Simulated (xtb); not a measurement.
**[CH3GeO2]− (SMILES O=[C]([O-])[GeH3]): GFN2-xTB**

Aim: the energy change on altering one bond length of [CH3GeO2]− at GFN2-xTB, from 2 runs. 

Program for the calculation: xtb 6.7.1.

4 further runs of the same task are left out: 1 for a known fault of the program, 3 set aside as unsound or not needed.

## Step 1: Starting point

[CH3GeO2]−: 7 atoms, total charge -1, spin state singlet. As SMILES, `O=[C]([O-])[GeH3]`. Geometry: a GFN2-xTB relaxation, a rough one for these elements and not checked as a minimum.

Bond lengths: O1–C2 1.202 Å, C2–O3 1.202 Å, C2–Ge4 2.236 Å, Ge4–H5 1.574 Å, Ge4–H6 1.574 Å, Ge4–H7 1.573 Å. Angles: O1–C2–O3 138.9°, O1–C2–Ge4 110.7°, O3–C2–Ge4 110.4°, C2–Ge4–H5 124.5°, C2–Ge4–H6 123.3°, C2–Ge4–H7 118.9°, H5–Ge4–H6 95.5°, H5–Ge4–H7 93.3°, H6–Ge4–H7 93.5°.

## Step 2: Energy and forces at GFN2-xTB

The input, .CHRG:

```
-1
```

The input, .UHF:

```
0
```

The input, geom.xyz:

```xyz
7

O      0.65405000    -2.14649000    -0.07364000
C     -0.04126000    -1.40553000     0.56838000
O     -0.78641000    -1.45119000     1.51034000
Ge     0.05707000     0.67402000    -0.24605000
H      1.30412000     1.28401000    -0.98751000
H     -0.24720000     1.95471000     0.61697000
H     -0.94037000     1.09048000    -1.38849000
```

Command:

```sh
xtb geom.xyz --grad --parallel 1 | tee xtb.out
```

Standard output:

```text
* xtb version 6.7.1
[...]
          :  # basis functions                  25          :
[...]
          :  # electrons                        24          :
[...]
          :  Hamiltonian                  GFN2-xTB          :
[...]
          :  net charge                         -1          :
          :  unpaired electrons                  0          :
[...]
   *** convergence criteria satisfied after 11 iterations ***
[...]
         ::                     SUMMARY                     ::
         :::::::::::::::::::::::::::::::::::::::::::::::::::::
         :: total energy             -13.964667401286 Eh    ::
         :: gradient norm              0.000559183827 Eh/a0 ::
         :: HOMO-LUMO gap              4.131977119990 eV    ::
         ::.................................................::
         :: SCC energy               -14.053428398212 Eh    ::
         :: -> isotropic ES            0.151390493239 Eh    ::
         :: -> anisotropic ES          0.002611198103 Eh    ::
         :: -> anisotropic XC         -0.000945357636 Eh    ::
         :: -> dispersion             -0.004495870622 Eh    ::
         :: repulsion energy           0.088760996925 Eh    ::
         :: add. restraining           0.000000000000 Eh    ::
         :: total charge              -1.000000000000 e     ::
         :::::::::::::::::::::::::::::::::::::::::::::::::::::
[...]
        12        2.0000           -0.1771630              -4.8209 (HOMO)
        13                         -0.0253157              -0.6889 (LUMO)
[...]
     #   Z          covCN         q      C6AA      α(0)
     1   8          0.858    -0.472    23.173     6.454
     2   6          2.458     0.380    20.820     7.447
     3   8          0.858    -0.471    23.161     6.452
     4  32          3.492     0.086   172.799    23.736
     5   1          0.913    -0.173     8.955     4.681
     6   1          0.913    -0.172     8.949     4.679
     7   1          0.914    -0.177     9.254     4.758
[...]
molecular dipole:
                 x           y           z       tot (Debye)
 q only:        0.067       0.885      -0.325
   full:        0.046       0.821      -0.318       2.241
molecular quadrupole (traceless):
[...]
          | TOTAL ENERGY              -13.964667401286 Eh   |
          | GRADIENT NORM               0.000559183827 Eh/α |
          | HOMO-LUMO GAP               4.131977119990 eV   |
           -------------------------------------------------
[...]
```

Standard error:

```text
normal termination of xtb
```

It took 0.03 s on 1 thread of Arm Neoverse N1, shared host.

## Step 3: The distorted shape

.CHRG is that of step 2.

.UHF is that of step 2.

The input, mol.coord:

```
$coord
      1.087323845670     -7.200079522507      1.092070837695  o
     -0.226621626043     -5.799868053204      2.305312804227  c
     -1.634751047808     -5.886152948055      4.085359224580  o
      0.107846669932      1.273713202520     -0.464967112964  ge
      2.464429633647      2.426427241281     -1.866123445329  h
     -0.467140298007      3.693866553067      1.165904327110  h
     -1.777041755814      2.060708544382     -2.623865826782  h
$end
```

Command:

```sh
xtb mol.coord --json --grad -P 1 | tee xtb.out
```

Standard output:

```text
* xtb version 6.7.1
[...]
          :  # basis functions                  25          :
[...]
          :  # electrons                        24          :
[...]
          :  Hamiltonian                  GFN2-xTB          :
[...]
          :  net charge                         -1          :
          :  unpaired electrons                  0          :
[...]
   *** convergence criteria satisfied after 20 iterations ***
[...]
         ::                     SUMMARY                     ::
         :::::::::::::::::::::::::::::::::::::::::::::::::::::
         :: total energy             -13.908024922429 Eh    ::
         :: gradient norm              0.094683600665 Eh/a0 ::
         :: HOMO-LUMO gap              0.314617805699 eV    ::
         ::.................................................::
         :: SCC energy               -13.995856614787 Eh    ::
         :: -> isotropic ES            0.134937346842 Eh    ::
         :: -> anisotropic ES          0.002514845590 Eh    ::
         :: -> anisotropic XC         -0.000119226341 Eh    ::
         :: -> dispersion             -0.003880185022 Eh    ::
         :: repulsion energy           0.087831692358 Eh    ::
         :: add. restraining           0.000000000000 Eh    ::
         :: total charge              -1.000000000000 e     ::
         :::::::::::::::::::::::::::::::::::::::::::::::::::::
[...]
        12        1.9955           -0.1484357              -4.0391 (HOMO)
        13        0.0045           -0.1368738              -3.7245 (LUMO)
[...]
     #   Z          covCN         q      C6AA      α(0)
     1   8          0.856    -0.352    20.741     6.106
     2   6          1.711     0.387    22.927     7.752
     3   8          0.856    -0.352    20.738     6.105
     4  32          2.740     0.026   221.290    28.996
     5   1          0.913    -0.236    13.995     5.852
     6   1          0.913    -0.236    13.984     5.849
     7   1          0.914    -0.238    14.161     5.886
[...]
molecular dipole:
                 x           y           z       tot (Debye)
 q only:        0.058       0.453      -0.150
   full:        0.071       0.996      -0.369       2.706
molecular quadrupole (traceless):
[...]
          | TOTAL ENERGY              -13.908024922429 Eh   |
          | GRADIENT NORM               0.094683600665 Eh/α |
          | HOMO-LUMO GAP               0.314617805699 eV   |
           -------------------------------------------------
[...]
```

Standard error:

```text
normal termination of xtb
```

Wall time 0.03 s (1 thread of Arm Neoverse N1, shared host).

## Step 4: Outcome

Level: GFN2-xTB.

```
                                                          quantity          value
                                         first shape: total energy   -13.96467 Eh
                                          first shape: HOMO energy       -4.82 eV
                                          first shape: LUMO energy       -0.69 eV
                                        first shape: HOMO–LUMO gap        4.13 eV
                                    first shape: dispersion energy  -11.80 kJ/mol
                             first shape: largest force on an atom     0.018 eV/Å
                       first shape: mean polarisability (D4 model)     58.2 bohr³
                                     distorted shape: total energy   -13.90802 Eh
                                      distorted shape: HOMO energy       -4.04 eV
                                      distorted shape: LUMO energy       -3.72 eV
                                    distorted shape: HOMO–LUMO gap        0.31 eV
                                distorted shape: dispersion energy  -10.19 kJ/mol
                         distorted shape: largest force on an atom     3.502 eV/Å
                   distorted shape: mean polarisability (D4 model)     66.5 bohr³
energy change with the C2–Ge4 bond stretched from 2.236 to 4.024 Å       1.541 eV
```

With the C2–Ge4 bond stretched from 2.236 to 4.024 Å the energy rises by 1.54 eV (36 kcal/mol). Mulliken charges (first shape) run from -0.47 on O1 to +0.38 on C2. Mulliken charges (distorted shape) run from -0.35 on O1 to +0.39 on C2.
